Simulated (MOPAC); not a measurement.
**Al2SiH4ClF (SMILES F[SiH]([AlH2])[AlH][Cl]) at PM6-D3**

Aim: the vertical ionisation energy of Al2SiH4ClF at PM6-D3, from 2 runs. 

The calculation is run with MOPAC 23.2.5.

**1. Starting point**

The species is Al2SiH4ClF (9 atoms), meant as a singlet with charge 0. As SMILES, `F[SiH]([AlH2])[AlH][Cl]`. The shape was relaxed beforehand at PM6-D3. This is one conformer, not always the lowest.

Bond lengths: F1–Si2 1.593 Å, Si2–Al3 2.018 Å, Si2–Al4 1.985 Å, Al3–Cl5 2.508 Å, Al4–Cl5 2.284 Å, Si2–H6 1.512 Å, Al3–H7 1.601 Å, Al3–H8 1.584 Å, Al4–H9 1.572 Å. Some angles: F1–Si2–Al3 112.2°, F1–Si2–Al4 109.0°, Al3–Si2–Al4 112.3°, Si2–Al3–Cl5 70.2°, Si2–Al4–Cl5 75.8°, Al3–Cl5–Al4 87.7°, F1–Si2–H6 111.0°, Al3–Si2–H6 113.0°, Al4–Si2–H6 98.6°, Si2–Al3–H7 113.6°.

**2. The harmonic vibrations at PM6-D3**

al2clfh4si.mop reads:

```
PM6-D3 FORCE THERMO(298,398,100) AUX(PRECISION=6) T=10M THREADS=1


F     -0.197211 +1    -1.431143 +1     1.815417 +1
Si    -0.088325 +1    -0.169792 +1     0.847808 +1
Al     1.472777 +1    -0.315039 +1    -0.422401 +1
Al    -1.814388 +1     0.065876 +1    -0.104295 +1
Cl    -0.296845 +1     1.159101 +1    -1.415134 +1
H     -0.088976 +1     1.119638 +1     1.637508 +1
H      2.605741 +1     0.788935 +1    -0.173055 +1
H      1.789299 +1    -1.279387 +1    -1.638749 +1
H     -3.253669 +1     0.305515 +1    -0.689398 +1
```

Launch:

```sh
$ mopac al2clfh4si.mop
```

al2clfh4si.out:

```text
MOPAC v23.2.5
PM6-D3 CALCULATION RESULTS
[...]
           Empirical Formula: H4 F Si Al2 Cl  =     9 atoms
      MOLECULAR POINT GROUP   :   C1
[...]
 DIPOLE           X         Y         Z       TOTAL
 POINT-CHG.     1.668    -3.021     1.947     3.962
 HYBRID        -0.908    -0.033    -0.290     0.953
 SUM            0.760    -3.054     1.658     3.557
          GRADIENT NORM =   0.01693
[...]
          ZERO POINT ENERGY      25.490 KCAL/MOL
[...]
 FREQUENCY            91.87         Al3 -- Al4         +20.9% (262.9%)     58.2%
[...]
 FREQUENCY           133.71         Al3 -- Al4         +15.8% (198.6%)      1.5%
[...]
 FREQUENCY          2115.71         Si2 -- H 6         +99.3% (100.0%)    100.0%
[...]
 FREQUENCY          2469.38         Al3 -- H 7         +99.4% ( 99.9%)    100.0%
[...]
 FREQUENCY          2539.25         Al3 -- H 8         +99.2% ( 99.9%)    100.0%
[...]
 FREQUENCY          2584.76         Al4 -- H 9         +99.1% (100.0%)    100.0%
[...]
   TEMP. (K)   PARTITION FUNCTION   H.O.F.    ENTHALPY  HEAT CAPACITY ENTROPY
                                   KCAL/MOL   CAL/MOLE    CAL/K/MOL  CAL/K/MOL
 298.00  VIB.     0.6912D+02                  3328.3953    21.8262    19.5866
         ROT.     0.3370D+06                   888.2803     2.9808    28.2739
         INT.     0.2330D+08                  4216.6756    24.8070    47.8605
         TRA.     0.1611D+28                  1480.4672     4.9680    40.7300
         TOT.                     -237.478    5697.1427    29.7750    88.5905
 298.00  VIB.     0.6912D+02                  3328.3953    21.8262    19.5866
         ROT.     0.3370D+06                   888.2803     2.9808    28.2739
[...]
           FORCE CONSTANT IN CARTESIAN COORDINATES (Millidynes/A)
    ATOM   CHEMICAL       X               Y               Z
   NUMBER   SYMBOL  FORCE CONSTANT  FORCE CONSTANT  FORCE CONSTANT
      1       F        3.306184        0.174321        0.146071
      2      Si        5.709278        6.378665        4.683534
      3      Al        2.078807        5.960704        4.158499
      4      Al        2.005555        3.949331        5.050580
      5      Cl        2.504353        0.837329        0.373152
      6       H        0.561306        0.993918        1.616176
      7       H        0.979439        0.397064        2.477815
      8       H        0.177768        2.128551        1.791606
      9       H        0.475945        1.650101        2.012202
[...]
 * JOB ENDED NORMALLY *
[...]
```

Wall time 0.74 s (1 thread of Arm Neoverse N1, shared host).

**3. The doublet cation: a single-point energy at PM6-D3**

input.mop reads:

```
PM6-D3 CHARGE=1 UHF DOUBLET DISP 1SCF AUX(PRECISION=6) T=10M THREADS=1
Al2ClFH4Si

F -0.197211 1 -1.431143 1 1.815417 1
Si -0.088325 1 -0.169792 1 0.847808 1
Al 1.472777 1 -0.315039 1 -0.422401 1
Al -1.814388 1 0.065876 1 -0.104295 1
Cl -0.296845 1 1.159101 1 -1.415134 1
H -0.088976 1 1.119638 1 1.637508 1
H 2.605741 1 0.788935 1 -0.173055 1
H 1.789299 1 -1.279387 1 -1.638749 1
H -3.253669 1 0.305515 1 -0.689398 1
```

Launch:

```sh
$ mopac input.mop
```

input.out:

```text
MOPAC v23.2.5
PM6-D3 CALCULATION RESULTS
[...]
           Empirical Formula: H4 F Si Al2 Cl  =     9 atoms
      MOLECULAR POINT GROUP   :   C1
[...]
     SCF FIELD WAS ACHIEVED
[...]
                              SUM =        -11.25406 KCAL/MOL = FINAL HEAT OF FORMATION
          TOTAL ENERGY            =       -953.72777 EV
          ELECTRONIC ENERGY       =      -2394.67496 EV
          CORE-CORE REPULSION     =       1440.94719 EV
          COSMO AREA              =        151.36 SQUARE ANGSTROMS
          COSMO VOLUME            =        154.94 CUBIC ANGSTROMS
          IONIZATION POTENTIAL    =         14.917424 EV
          ALPHA SOMO LUMO (EV)    =        -15.152 -5.867
          BETA  SOMO LUMO (EV)    =        -14.917 -9.508
          NO. OF ALPHA ELECTRONS  =         14
          NO. OF BETA  ELECTRONS  =         13
          MOLECULAR WEIGHT        =        140.5316         POINT GROUP:  C1
[...]
                             CARTESIAN COORDINATES
   1    F       -0.197211000    -1.431143000     1.815417000
   2   Si       -0.088325000    -0.169792000     0.847808000
   3   Al        1.472777000    -0.315039000    -0.422401000
   4   Al       -1.814388000     0.065876000    -0.104295000
   5   Cl       -0.296845000     1.159101000    -1.415134000
   6    H       -0.088976000     1.119638000     1.637508000
   7    H        2.605741000     0.788935000    -0.173055000
   8    H        1.789299000    -1.279387000    -1.638749000
   9    H       -3.253669000     0.305515000    -0.689398000
           Empirical Formula: H4 F Si Al2 Cl  =     9 atoms
      MOLECULAR POINT GROUP   :   C1
[...]
              NET ATOMIC CHARGES AND DIPOLE CONTRIBUTIONS
  ATOM NO.   TYPE          CHARGE      No. of ELECS.   s-Pop       p-Pop       d-Pop
    1          F          -0.330810        7.3308     1.93222     5.39859
    2         Si           0.333282        3.6667     1.16545     1.69031     0.81096
    3         Al           0.415739        2.5843     1.07833     1.47574     0.03019
    4         Al           0.610315        2.3897     1.10915     1.24707     0.03347
    5         Cl          -0.144198        7.1442     1.99014     5.14736     0.00669
    6          H           0.017544        0.9825     0.98246
    7          H           0.137434        0.8626     0.86257
    8          H          -0.038980        1.0390     1.03898
    9          H          -0.000328        1.0003     1.00033
 DIPOLE           X         Y         Z       TOTAL
 POINT-CHG.     0.234     1.503    -1.127     1.893
 HYBRID         0.751    -0.567     0.524     1.077
 SUM            0.985     0.936    -0.604     1.486
[...]
                    (S**2)  =    0.768773
[...]
 * JOB ENDED NORMALLY *
[...]
```

Run time: 0.1 s. Hardware: 1 thread of Arm Neoverse N1, shared host.

**4. Results**

At PM6-D3:

| quantity | value |
| --- | --- |
| run 2, PM6-D3: heat of formation | -237.5 kcal/mol |
| run 2, PM6-D3: lowest harmonic wavenumber | 92 cm⁻¹ |
| run 2, PM6-D3: highest harmonic wavenumber | 2585 cm⁻¹ |
| run 2, PM6-D3: zero-point energy | 106.6 kJ/mol |
| doublet cation: total energy | -35.04885 Eh |
| doublet cation: HOMO energy (over α and β) | -14.92 eV |
| doublet cation: LUMO energy (over α and β) | -9.51 eV |
| doublet cation: dispersion energy | -7.21 kJ/mol |
| doublet cation: heat of formation | -11.3 kcal/mol |
| doublet cation: ⟨S²⟩ | 0.769 |
| vertical ionisation energy (to the doublet cation) | 9.810 eV |

**Reading.** The vertical ionisation energy comes to 9.81 eV (226 kcal/mol). All 21 modes (run 2, PM6-D3) are real, so the shape is a minimum at this level.
